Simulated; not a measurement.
# VN: the cost of one run

Program: an electronic-structure code. Level of theory: DFT PBE, scalar-relativistic. These are calculated values, not measurements.

## Step 1: Starting point

It takes space group Fm-3m (No. 225, cubic). The conventional cell has a = 4.128 Å, b = 4.128 Å, c = 4.128 Å, α = 90.00°, β = 90.00°, γ = 90.00°. Around V (site symmetry m-3m) lie 6 N at 2.06 Å. Around N (site symmetry m-3m) lie 6 V at 2.06 Å.

Structure file:

```cif
data_structure
_symmetry_space_group_name_H-M 'P 1'
_symmetry_Int_Tables_number 1
_cell_length_a 2.9189
_cell_length_b 2.9189
_cell_length_c 2.9189
_cell_angle_alpha 60.000
_cell_angle_beta 60.000
_cell_angle_gamma 60.000
_cell_volume 17.59
loop_
_atom_site_label
_atom_site_type_symbol
_atom_site_fract_x
_atom_site_fract_y
_atom_site_fract_z
_atom_site_occupancy
V1 V 0.00000 0.00000 0.00000 1
N1 N 0.50000 0.50000 0.50000 1
```

Atoms are numbered in the order of the input: V1, N2.

## Step 2: The deformed structure

Space group Fm-3m before, I4/mmm after.

## Step 3: Full-potential LAPW

The input, input.yaml:

```yaml
crystal:
  lattice:
    - [0.0, 2.064, 2.00208]
    - [2.064, 0.0, 2.00208]
    - [2.064, 2.064, 0.0]
  atoms:
    - { symbol: V, position: [0.0, 0.0, 0.0], spin: 1.5 }
    - { symbol: "N", position: [0.5, 0.5, 0.5] }
magnetization:
  spin_polarized: true
kpoints:
  mp_grid: { grid: [14, 14, 14] }
  band_path:
    path:
      - [0.0, 0.0, 0.0]
      - [0.0, 0.5, 0.5]
      - [0.25, 0.75, 0.5]
      - [0.0, 0.5, 0.0]
      - [0.0, 0.0, 0.0]
      - [0.5, 0.5, 0.0]
      - [0.3828515251, 0.6171484749, 0.0]
      - [-0.3828515251, 0.3828515251, 0.0]
      - [0.0, 0.0, 0.0]
    npoints: 5
scf:
  occupations: { method: fermi_dirac, width: 0.08 }
hamiltonian:
  xc: pbe
  pseudopotentials: { kind: all_electron, lapw: { basis_error: 0.001 } }
output:
  forces: true
  stress: true
  eigenvalues: true
```

Command:

```bash
> dft run input.yaml --threads 1 --pin off --max-ram 3072MiB --backend cpu --events-out ev --progress --plain --runs-dir out
```

**Question.** How long does this run take on 1 thread of Intel Xeon Platinum 8488C (Sapphire Rapids), shared host, and how much memory does it need?

About 63 s, with a peak of 0.83 GiB.
